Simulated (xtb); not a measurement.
# GFN1-xTB run of C3H6AsB (SMILES [AsH2]BC1=CC1)

Aim: the electronic atomisation energy of C3H6AsB at GFN1-xTB, from 5 runs. 

The results are computed with xtb 6.7.1.

6 further runs of the same task are left out: 6 set aside as unsound or not needed.

### 1 The structure to begin with

The species is C3H6AsB (11 atoms), meant as a singlet with charge 0. SMILES: `[AsH2]BC1=CC1`. The shape comes from GFN2-xTB, which is rough for such elements, and wasn't checked as a minimum. This is one conformer, not always the lowest.

Bond lengths: As1–B2 2.034 Å, B2–C3 1.509 Å, C3–C4 1.317 Å, C3–C5 1.520 Å, C4–C5 1.483 Å, As1–H6 1.508 Å, As1–H7 1.508 Å, B2–H8 1.176 Å, C4–H9 1.064 Å, C5–H10 1.085 Å, C5–H11 1.085 Å. Some angles: As1–B2–C3 119.8°, B2–C3–C4 152.7°, B2–C3–C5 144.8°, C4–C3–C5 62.5°, C3–C4–C5 65.4°, C3–C5–C4 52.0°, As1–B2–H8 121.7°, C3–B2–H8 118.5°, B2–As1–H6 92.6°, B2–As1–H7 91.7°.

### 2 Energy and gradient at GFN1-xTB

coord reads:

```
$coord angs
    -1.2725900    -1.1674500    -1.9291000  As
    -0.6819500    -1.2986300     0.0124700  B
     0.1055600    -0.1713500     0.6334900  C
     0.7397600     0.3989100     1.6371900  C
     0.7421800     1.1854100     0.3798800  C
    -1.6428400     0.2882400    -1.7906800  H
     0.0981800    -0.7090500    -2.3607400  H
    -0.9227300    -2.2437500     0.6691000  H
     1.0644900     0.4000600     2.6506300  H
     1.6526400     1.2484400    -0.2070900  H
     0.1172900     2.0691800     0.3048600  H
$end
```

Command:

```sh
xtb coord --gfn 1 --grad --chrg 0 | tee run.log
```

Standard output:

```text
* xtb version 6.7.1
[...]
          :  # basis functions                  38          :
[...]
          :  # electrons                        26          :
[...]
          :  Hamiltonian                  GFN1-xTB          :
[...]
          :  net charge                          0          :
          :  unpaired electrons                  0          :
[...]
   *** convergence criteria satisfied after 11 iterations ***
[...]
         ::                     SUMMARY                     ::
         :::::::::::::::::::::::::::::::::::::::::::::::::::::
         :: total energy             -13.228575607439 Eh    ::
         :: gradient norm              0.016623349526 Eh/a0 ::
         :: HOMO-LUMO gap              1.904792206129 eV    ::
         ::.................................................::
         :: SCC energy               -13.413788840792 Eh    ::
         :: -> electrostatic           0.002489390763 Eh    ::
         :: repulsion energy           0.189236908470 Eh    ::
         :: dispersion energy         -0.004023675118 Eh    ::
         :: halogen bond corr.         0.000000000000 Eh    ::
         :: add. restraining           0.000000000000 Eh    ::
         :: total charge               0.000000000000 e     ::
         :::::::::::::::::::::::::::::::::::::::::::::::::::::
[...]
        13        2.0000           -0.3890979             -10.5879 (HOMO)
        14                         -0.3190981              -8.6831 (LUMO)
[...]
          | TOTAL ENERGY              -13.228575607439 Eh   |
          | GRADIENT NORM               0.016623349526 Eh/α |
          | HOMO-LUMO GAP               1.904792206129 eV   |
           -------------------------------------------------
[...]
```

Standard error:

```text
normal termination of xtb
```

Run time: 0.11 s. Hardware: 1 thread of AMD EPYC 7R13 (Zen 3), shared host.

### 3 The As atom: the energy at GFN1-xTB

struc.xyz reads:

```xyz
1

As     0.000000     0.000000     0.000000
```

Command:

```sh
xtb --scc -u 3 --json --gfn 1 -- struc.xyz > struc.out 2> xtb.err
```

Standard output:

```text
* xtb version 6.7.1
[...]
          :  # basis functions                  10          :
[...]
          :  # electrons                         5          :
[...]
          :  Hamiltonian                  GFN1-xTB          :
[...]
          :  net charge                          0          :
          :  unpaired electrons                  3          :
[...]
   *** convergence criteria satisfied after 3 iterations ***
[...]
         ::                     SUMMARY                     ::
         :::::::::::::::::::::::::::::::::::::::::::::::::::::
         :: total energy              -2.199396314816 Eh    ::
         :: gradient norm              0.000000000000 Eh/a0 ::
         :: HOMO-LUMO gap              7.026930000000 eV    ::
         ::.................................................::
         :: SCC energy                -2.199396314816 Eh    ::
         :: -> electrostatic           0.000000000000 Eh    ::
         :: repulsion energy           0.000000000000 Eh    ::
         :: dispersion energy          0.000000000000 Eh    ::
         :: halogen bond corr.         0.000000000000 Eh    ::
         :: add. restraining           0.000000000000 Eh    ::
         :: total charge               0.000000000000 e     ::
         :::::::::::::::::::::::::::::::::::::::::::::::::::::
[...]
         4        1.0000           -0.3040164              -8.2727 (HOMO)
         5                         -0.0457814              -1.2458 (LUMO)
[...]
          | TOTAL ENERGY               -2.199396314816 Eh   |
          | GRADIENT NORM               0.000000000000 Eh/α |
          | HOMO-LUMO GAP               7.026930000000 eV   |
           -------------------------------------------------
[...]
```

Standard error:

```text
normal termination of xtb
```

Wall time 0.084 s (1 thread of AMD EPYC 7R13 (Zen 3), shared host).

### 4 The B atom: a single-point energy at GFN1-xTB

xcontrol reads:

```
$chrg 0
$spin 1
$end
```

coord reads:

```
$coord angs
     0.0000000     0.0000000     0.0000000  B
$end
```

Command:

```sh
xtb coord --gfn1 --input xcontrol --json --scc > run.log
```

Standard output:

```text
* xtb version 6.7.1
[...]
          :  # basis functions                   4          :
[...]
          :  # electrons                         3          :
[...]
          :  Hamiltonian                  GFN1-xTB          :
[...]
          :  net charge                          0          :
          :  unpaired electrons                  1          :
[...]
   *** convergence criteria satisfied after 3 iterations ***
[...]
         ::                     SUMMARY                     ::
         :::::::::::::::::::::::::::::::::::::::::::::::::::::
         :: total energy              -1.199869627501 Eh    ::
         :: gradient norm              0.000000000000 Eh/a0 ::
         :: HOMO-LUMO gap              0.000000000000 eV    ::
         ::.................................................::
         :: SCC energy                -1.199869627501 Eh    ::
         :: -> electrostatic           0.000000000000 Eh    ::
         :: repulsion energy           0.000000000000 Eh    ::
         :: dispersion energy          0.000000000000 Eh    ::
         :: halogen bond corr.         0.000000000000 Eh    ::
         :: add. restraining           0.000000000000 Eh    ::
         :: total charge              -0.000000000000 e     ::
         :::::::::::::::::::::::::::::::::::::::::::::::::::::
[...]
         2        0.3333           -0.2794758              -7.6049 (HOMO)
         3        0.3333           -0.2794758              -7.6049 (LUMO)
[...]
          | TOTAL ENERGY               -1.199869627501 Eh   |
          | GRADIENT NORM               0.000000000000 Eh/α |
          | HOMO-LUMO GAP               0.000000000000 eV   |
           -------------------------------------------------
[...]
```

Standard error:

```text
normal termination of xtb
```

Wall time 0.091 s (1 thread of AMD EPYC 7R13 (Zen 3), shared host).

### 5 The C atom: the energy at GFN1-xTB

struc.tmol reads:

```
$coord
      0.000000000000      0.000000000000      0.000000000000  c
$end
```

Run the same way, it converges to -1.73932 Eh (log not shown).

### 6 The H atom: a single-point energy at GFN1-xTB

start.xyz reads:

```xyz
1

H      0.000000     0.000000     0.000000
```

Run the same way, it converges to -0.40143 Eh (log not shown).

### 7 Outcome

Level: GFN1-xTB.

| quantity | value |
| --- | --- |
| molecule: total energy | -13.22858 Eh |
| molecule: dipole moment | 2.09 D |
| molecule: HOMO energy | -10.59 eV |
| molecule: LUMO energy | -8.68 eV |
| molecule: HOMO–LUMO gap | 1.90 eV |
| molecule: dispersion energy | -10.56 kJ/mol |
| molecule: largest force on an atom | 0.491 eV/Å |
| As atom: total energy | -2.19940 Eh |
| As atom: dipole moment | 0.00 D |
| As atom: HOMO energy (partly filled) | -8.27 eV |
| As atom: LUMO energy | -1.25 eV |
| B atom: total energy | -1.19987 Eh |
| B atom: dipole moment | 0.00 D |
| B atom: HOMO energy (partly filled) | -7.60 eV |
| B atom: LUMO energy | -7.60 eV |
| C atom: total energy | -1.73932 Eh |
| C atom: dipole moment | 0.00 D |
| C atom: HOMO energy (partly filled) | -10.05 eV |
| C atom: LUMO energy | -10.05 eV |
| H atom: total energy | -0.40143 Eh |
| H atom: dipole moment | 0.00 D |
| H atom: HOMO energy (partly filled) | -10.92 eV |
| electronic atomisation energy | 59.940 eV |

In words: The method runs without spin polarisation, so open shells lack the exchange term that lowers high spin: such energies come out too high. The largest force (molecule) is 0.49 eV/Å: the shape isn't a stationary point for this species at this level. Taking the molecule apart into free atoms costs 59.94 eV (1382 kcal/mol), before zero-point energy and without spin-orbit coupling. Tight-binding and semi-empirical models aren't fitted to free atoms, so this value can be far from the true one.
